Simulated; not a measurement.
# IO3: a trial structure relaxed, part 2 of 2

Where does IO3 go from the start given, BiF3 (D0_3) type (Fm-3m, No. 225)?

DFT PBE, scalar-relativistic, plane waves, PAW. Earlier steps stand in the parts before.

## Step 4: The relaxation

input.yaml reads:

```yaml
crystal:
  lattice:
    - [0.0, 2.7511711893, 2.7511711893]
    - [2.7511711893, 0.0, 2.7511711893]
    - [2.7511711893, 2.7511711893, 0.0]
  atoms:
    - { symbol: I, position: [0.0, 0.0, 0.0] }
    - { symbol: O, position: [0.5, 0.5, 0.5], spin: 0.42 }
    - { symbol: O, position: [0.25, 0.25, 0.25], spin: 0.42 }
    - { symbol: O, position: [0.75, 0.75, 0.75], spin: 0.42 }
basis:
  ecutwfc: 420
kpoints:
  mp_grid: { grid: [14, 14, 14] }
hamiltonian:
  xc: pbe
scf:
  occupations: { method: gaussian, width: 0.1 }
output:
  forces: true
  stress: true
  eigenvalues: true
  populations: true
magnetization:
  spin_polarized: true
relax:
  adjacent_minimum: "off"
  f_tol: 0.01
  max_steps: 80
  cell: { stress_tol: 0.05 }
```

Launch:

```
dft run input.yaml --threads 1 --pin off --max-ram 2560MiB --backend cpu --events-out ev --progress --plain --runs-dir out
```

Output, shortened:

```text
Warning: RAYON_NUM_THREADS=1 ignored (pool sized by the plan → 1); use --threads N
[...]
Pseudopotentials: kind: paw
Pseudopotential: I, paw, valence charge 17, recommended cutoff 420 eV (normal), I.paw
Pseudopotential: O, paw, valence charge 6, recommended cutoff 420 eV (normal), O.paw
Functional definition: PBE
[...]
Crystal: 4 atoms, lattice volume = 41.647 Å³
Basis set: ecut = 420 eV, 869 PW (Γ), exchange–correlation on 54×54×54 points (8 copies of the dense FFT grid, shifted against one another)
Bands: 23, of which v1, the nominal top of the filled ones, is band 18 counted from 1 (17 counted from 0)
Symmetry: 48 space group operations
Space group: Fm-3m (ITA 225), of the structure as read, at distance tolerance 3.5e-5 Å
Magnetic group: BNS 225.116 (UNI 1618), of the structure as read, at distance tolerance 3.5e-5 Å
k-points: 104 of 2744
[...]
Starting moments: Σ|m| = 1.26 μB on 3 of 4 sites
[...]
[... band rows left out ...]
[...]
--- Relaxed structure (2 steps of the walk, 2 accepted, 1 SCFs on fresh bases) ---
  F+E_penalty+E_count = -9204.13820987 eV   max|allowed force component| = 2.290e-16 eV/Å   (the final SCF, on the basis selected at the relaxed cell)
  cell:  # Å, volume = 41.5594 Å³
    - [1.751534136307859e-35, 2.749243028389589, 2.749243028389589]
    - [2.749243028389589, 2.8661467685037693e-35, 2.749243028389589]
    - [2.749243028389589, 2.749243028389589, 1.1146126321959105e-35]
  atoms:
    - { symbol: I, position: [-2.9305060885328444e-35, 3.2540922973755064e-35, 2.0691287156981512e-35] }
    - { symbol: O, position: [0.5, 0.5, 0.5] }
    - { symbol: O, position: [0.25, 0.25, 0.25] }
    - { symbol: O, position: [0.7500000000000001, 0.7500000000000001, 0.7500000000000001] }
--- Löwdin populations: 4 sites ---
  site symbol       q [e]    m [muB]
     0      I     14.9720    -0.1436
     1      O      6.5477     0.8874
     2      O      6.6242     0.1393
     3      O      6.6242     0.1393
  spilling = 0.006629 (of n_electrons = 35.000000)
```

It took 32 s on 1 thread of Intel Xeon Platinum 8488C (Sapphire Rapids), shared host; peak memory 0.48 GiB.

Step by step:

```csv
step,E - E(step 1) (eV/cell),largest force component (eV/Å),pressure (GPa),volume (Å³)
1,0.0000,0.0000,-0.28,41.65
2,-0.0005,0.0000,0.05,41.56
3,-0.0001,0.0000,0.03,41.56
```

Step 1 is the start. Step 3 repeats the geometry before it on a plane-wave basis chosen anew for that cell, so its energy need not be comparable with the rows above.

Lengths and angles in the start's conventional setting:

|  | before | after | change |
| --- | --- | --- | --- |
| a (Å) | 5.502 | 5.498 | -0.1 % |
| b (Å) | 5.502 | 5.498 | -0.1 % |
| c (Å) | 5.502 | 5.498 | -0.1 % |
| volume (Å³/atom) | 10.41 | 10.39 | -0.2 % |
| shortest distance (Å) | 2.383 | 2.381 | -0.1 % |
| space group (0.01 Å) | Fm-3m | Fm-3m | same |

Forces and stress were held to the start's 48 operations: a distortion of lower symmetry was not tested.

Site by site:

```tsv
atom	moment in the atom's sphere (μB)	Löwdin electrons
I1	-0.07	14.97
O2	0.84	6.55
O3	0.14	6.62
O4	0.14	6.62
```

The Löwdin counts miss 0.23 of the 35 electrons, which the atomic orbitals do not span, so they are no charges.

## Step 5: Changed: symmetry.detect false, mp_grid.grid [7, 7, 7]

input.yaml reads:

```yaml
crystal:
  lattice:
    - [0.0, 2.7492430284, 2.7492430284]
    - [2.7492430284, 0.0, 2.7492430284]
    - [2.7492430284, 2.7492430284, 0.0]
  atoms:
    - { symbol: I, position: [0.0, 0.0, 0.0] }
    - { symbol: O, position: [0.5, 0.5, 0.5], spin: 0.42 }
    - { symbol: O, position: [0.25, 0.25, 0.25], spin: 0.42 }
    - { symbol: O, position: [0.75, 0.75, 0.75], spin: 0.42 }
  symmetry: { detect: false }
basis:
  ecutwfc: 420
kpoints:
  mp_grid: { grid: [7, 7, 7] }
hamiltonian:
  xc: pbe
scf:
  occupations: { method: gaussian, width: 0.1 }
output:
  forces: true
  eigenvalues: true
  stress: true
magnetization:
  spin_polarized: true
```

Launch:

```
dft run input.yaml --threads 1 --pin off --max-ram 2560MiB --backend cpu --events-out ev --progress --plain --runs-dir out
```

Output:

```text
Warning: RAYON_NUM_THREADS=1 ignored (pool sized by the plan → 1); use --threads N
[... 9 set-up lines as earlier in the session ...]
Crystal: 4 atoms, lattice volume = 41.559 Å³
Basis set: ecut = 420 eV, 869 PW (Γ), exchange–correlation on 54×54×54 points (8 copies of the dense FFT grid, shifted against one another)
Bands: 23, of which v1, the nominal top of the filled ones, is band 18 counted from 1 (17 counted from 0)
Symmetry: 1 space group operations
k-points: 172 of 343 (time reversal used)
[... 5 set-up lines as earlier in the session ...]
Initial density: superposition of atomic densities (chi_scale 0.1, normalization cell, long waves kept (reshape's long-wave potential 0.00 eV rms))
Starting moments: Σ|m| = 1.26 μB on 3 of 4 sites
[... 2 set-up lines as earlier in the session ...]
SCF iter   1: F=—  HF=-9206.393722 eV  |F-HF|=—  |Δ(HF+E_count)|=         —  Δρ=6.99e-2 (↑6.99e-2 ↓6.60e-2)  dr2=1.06e1  dr2_m=6.58e-2  M=0.978 μB ∫|m|=1.089 μB  β_m=0.30  ethr=3.10e-3  ⟨swp⟩=6.3  Hψ=39107  notcnv=0
preconditioner: auto → Kerker (q_TF=auto, 2.651 Å⁻¹)  [metal: Δε(μ)=0.051 eV  Ē_g=14.040 eV  σ=0.100 eV  W_gap=0.28  n_scr=14 (ndim 8)  ℏωp=28.8 eV  f_vac=0.000  D(μ)=3.93/eV (n_scr^D=58)]
spin=Collinear: Kerker preconditioning applied to the charge; magnetization (m = ρ↑ − ρ↓) channel mixes plain (no charge-response kernel on spin).
SCF iter   2: F=—  HF=-9204.727810 eV  |F-HF|=—  |Δ(HF+E_count)|=    1.67e0  Δρ=3.61e-2 (↑3.61e-2 ↓3.47e-2)  dr2=2.88e0  dr2_m=7.98e-2  M=0.993 μB ∫|m|=1.141 μB  β_m=0.30  ethr=3.10e-3  ⟨swp⟩=3.2  Hψ=15265  notcnv=0  defer=356
spin-set hold released at iteration 2 (site moments show no strong build): the magnetisation degrees of freedom join the quasi-Newton model from the next iteration; the mixer history was kept
SCF iter   3: F=—  HF=-9204.190421 eV  |F-HF|=—  |Δ(HF+E_count)|=   5.37e-1  Δρ=2.28e-2 (↑2.02e-2 ↓2.28e-2)  dr2=2.82e-1  dr2_m=6.89e-2  M=1.007 μB ∫|m|=1.178 μB  β_m=0.30  ethr=3.10e-3  ⟨swp⟩=3.0  Hψ=12113  notcnv=0  defer=356
SCF iter   4: F=—  HF=-9204.111482 eV  |F-HF|=—  |Δ(HF+E_count)|=   7.89e-2  Δρ=1.39e-2 (↑1.39e-2 ↓1.01e-2)  dr2=6.98e-2  dr2_m=4.50e-2  M=1.010 μB ∫|m|=1.201 μB  β_m=0.49  ethr=8.07e-4  ⟨swp⟩=2.9  Hψ=15846  notcnv=0  defer=350
SCF iter   5: F=—  HF=-9204.135687 eV  |F-HF|=—  |Δ(HF+E_count)|=   2.42e-2  Δρ=1.12e-2 (↑5.40e-3 ↓1.12e-2)  dr2=6.30e-2  dr2_m=1.94e-2  M=1.034 μB ∫|m|=1.272 μB  β_m=0.74  ethr=1.99e-4  ⟨swp⟩=2.2  Hψ=12515  notcnv=0  defer=350
SCF iter   6: F=—  HF=-9204.141964 eV  |F-HF|=—  |Δ(HF+E_count)|=   6.28e-3  Δρ=8.35e-3 (↑8.35e-3 ↓4.71e-3)  dr2=6.66e-2  dr2_m=1.40e-3  M=1.019 μB ∫|m|=1.256 μB  β_m=0.63  ethr=1.80e-4  ⟨swp⟩=2.1  Hψ=11605  notcnv=0  defer=338
SCF iter   7: F=—  HF=-9204.135842 eV  |F-HF|=—  |Δ(HF+E_count)|=   6.12e-3  Δρ=1.90e-3 (↑1.90e-3 ↓9.49e-4)  dr2=2.83e-3  dr2_m=9.41e-5  M=1.027 μB ∫|m|=1.285 μB  β_m=0.82  ethr=1.80e-4  ⟨swp⟩=1.4  Hψ=9862  notcnv=0  defer=338
SCF iter   8: F=—  HF=-9204.135663 eV  |F-HF|=—  |Δ(HF+E_count)|=   1.79e-4  Δρ=2.45e-4 (↑2.45e-4 ↓1.39e-4)  dr2=2.99e-5  dr2_m=8.44e-6  M=1.029 μB ∫|m|=1.293 μB  β_m=0.88  ethr=8.10e-6  ⟨swp⟩=1.6  Hψ=8463  notcnv=0  defer=338
SCF iter   9: F=—  HF=-9204.135652 eV  |F-HF|=—  |Δ(HF+E_count)|=   1.13e-5  Δρ=1.23e-4 (↑7.45e-5 ↓1.23e-4)  dr2=1.79e-5  dr2_m=4.69e-7  M=1.029 μB ∫|m|=1.293 μB  β_m=0.77  ethr=8.54e-8  ⟨swp⟩=2.3  Hψ=12888  notcnv=0  defer=338
SCF iter  10: F=—  HF=-9204.135651 eV  |F-HF|=—  |Δ(HF+E_count)|=   9.31e-7  Δρ=9.07e-5 (↑5.97e-5 ↓9.07e-5)  dr2=9.88e-6  dr2_m=1.23e-7  M=1.029 μB ∫|m|=1.293 μB  β_m=0.61  ethr=5.12e-8  ⟨swp⟩=2.2  Hψ=10415  notcnv=0  defer=338
SCF iter  11: F=—  HF=-9204.135650 eV  |F-HF|=—  |Δ(HF+E_count)|=   8.45e-7  Δρ=2.38e-5 (↑1.75e-5 ↓2.38e-5)  dr2=7.13e-7  dr2_m=1.36e-8  M=1.029 μB ∫|m|=1.293 μB  β_m=0.80  ethr=2.82e-8  ⟨swp⟩=1.1  Hψ=7600  notcnv=0  defer=338
SCF iter  12: F=-9204.135650 eV  HF=-9204.135650 eV  |F-HF|=6.86e-9  |Δ(HF+E_count)|=   2.85e-9  Δρ=3.87e-6 (↑2.06e-6 ↓3.87e-6)  dr2=1.30e-8  dr2_m=6.88e-10  M=1.029 μB ∫|m|=1.293 μB  ethr=2.86e-10  ⟨swp⟩=10.4  Hψ=39156  notcnv=0
SCF 1 converged in 12 iterations: F = -9204.135650 eV  dr2 = 1.30e-8
SCF converged after 12 iterations
Magnetization: 1.0287 μB (18.0143 up, 16.9857 down)
Absolute magnetization: 1.2931 μB (∫|ρ↑−ρ↓|, with the PAW one-centre terms)
Spin contamination: 0.0468 ħ² per cell (⟨S²⟩ above its minimum at these occupations)
Per-site moments (μB) at R_I (Å): [(-0.06563691226695334, 0.9821271503058109), (0.8474621555179092, 0.9821271503058109), (0.14423394142982857, 0.982127150305811), (0.1442284750461884, 0.9821271503058109)]
Free energy (F): -9204.135650 eV
Harris-Foulkes:  -9204.135650 eV  (|F-HF|=6.86e-9)
Internal energy: -9204.121770 eV  (E = F + TS)
E sigma→0 (E₀):  -9204.128710 eV
Entropy (-TS):   -0.013880 eV (-3.470 meV/atom)
Fermi energy:    12.350423 eV
--- Per-component energies (eV) ---
  E_band       = -240.696000
  E_kinetic    = 706.597682
  E_local      = -1869.507508  (includes V_loc(G=0)·N_el)
  E_nonlocal   = 48.670684
  E_hartree    = 894.614116
  E_xc         = -348.511677
  E_vxc        = -409.856213  (∫ρ·V_xc dr)
  E_paw        = -5279.132324  (= ΣΔE_a)
  E_vpaw       = -505.835032  (= ΣTr[D̂ρ^β])
  E_aug_tail   = 0.007063  (compensation charges beyond the density's cutoff)
  E_ewald      = -3356.859805
  E_smearing   = -0.013880  (= −TS)
  E_closure    = 0.000000  (closes the sum)
  Σ components = -9204.135650   (vs F -9204.135650, Δ=0.00e0)
--- Forces (eV/Å), atoms counted from 1 ---
  atom   1  I     -0.00000003     0.00000001     0.00000000
  atom   2  O      0.00000000    -0.00000001     0.00000001
  atom   3  O      0.00000037     0.00000013     0.00000015
  atom   4  O     -0.00000031    -0.00000016    -0.00000014
  max |Σ_I F_I| component: 3.62e-8 eV/Å
--- Stress (GPa, compression-positive) ---
        0.160620      -0.000001      -0.000001
       -0.000001       0.160618      -0.000003
       -0.000001      -0.000003       0.160619
  P = ⅓ Tr σ = 0.1606 GPa (1.606 kbar)
--- Band table (eV; the first three rows and the last of 344) ---
  k-point 0 ↑: bands = ["-35.6961", "-35.6961", "-35.6865", "-35.6865", "-35.6865", "-8.9116", "-4.8094", "-3.7656", "1.4466", "7.8717", "7.8717", "7.8717", "8.0885", "8.0885", "8.0885", "8.7091", "8.7091", "8.7091", "14.7125", "14.7125", "14.7125", "21.7517", "21.7517"]
  k-point 1 ↑: bands = ["-35.6960", "-35.6960", "-35.6864", "-35.6861", "-35.6861", "-8.6959", "-4.9024", "-3.8807", "0.9142", "6.7153", "7.2117", "7.2117", "8.2581", "8.2581", "9.0687", "9.2573", "9.2573", "10.2277", "14.1351", "14.6243", "14.6243", "22.3538", "22.3538"]
  k-point 2 ↑: bands = ["-35.6960", "-35.6960", "-35.6864", "-35.6855", "-35.6855", "-8.0727", "-5.2645", "-4.1418", "-0.1752", "6.6457", "6.7336", "6.7336", "7.8356", "7.8356", "10.3722", "10.3722", "10.3800", "11.3064", "13.6242", "14.3964", "14.3964", "23.8423", "23.8423"]
  k-point 171 ↓: bands = ["-35.7181", "-35.7179", "-35.7044", "-35.7033", "-35.7029", "-6.3381", "-5.9955", "-3.3215", "-1.3815", "6.0214", "6.3355", "7.4285", "8.6433", "8.9768", "10.2580", "12.0374", "12.3034", "12.5745", "14.4075", "14.4257", "14.6737", "25.2873", "26.0143"]
```

It took 35 s on 1 thread of Intel Xeon Platinum 8488C (Sapphire Rapids), shared host; peak memory 0.58 GiB.

```tsv
run	ending	energy change	pressure (GPa)	gap (eV)	abs. moment (μB)	force (eV/Å)	cycles	time
step 4	converged	0	0.0	0.00	1.28	0.00	-	32 s
variant	converged	+0.6 meV/atom	0.2	0.00	1.29	0.00	12	35 s
```

Changing the use of symmetry and k-point mesh moves the energy by +0.6 meV/atom. Sampling errors of the energy have no fixed sign.

## Step 6: Results

The summary covers parts 1 to 2. Changes of volume or cell count from the first structure of part 1.

Formation energies count from the elements, computed with the same settings in runs not shown here.

| quantity | value |
| --- | --- |
| cell (conventional) | a = 5.498 Å, b = 5.498 Å, c = 5.498 Å, α = 90.00°, β = 90.00°, γ = 90.00° |
| space group | Fm-3m (No. 225) |
| volume | 10.39 Å³/atom |
| gap on the mesh | none (metal) |
| formation energy from the elements | +0.920 eV/atom |
| largest moment | 0.84 μB |

The space group stayed Fm-3m, and from the first guess the volume went from 14.69 to 10.39 Å³/atom. The formation energy of +0.92 eV/atom is positive, so the elements lie lower than this structure; another structure of the compound can lie lower. The runs treat I without spin-orbit coupling. 
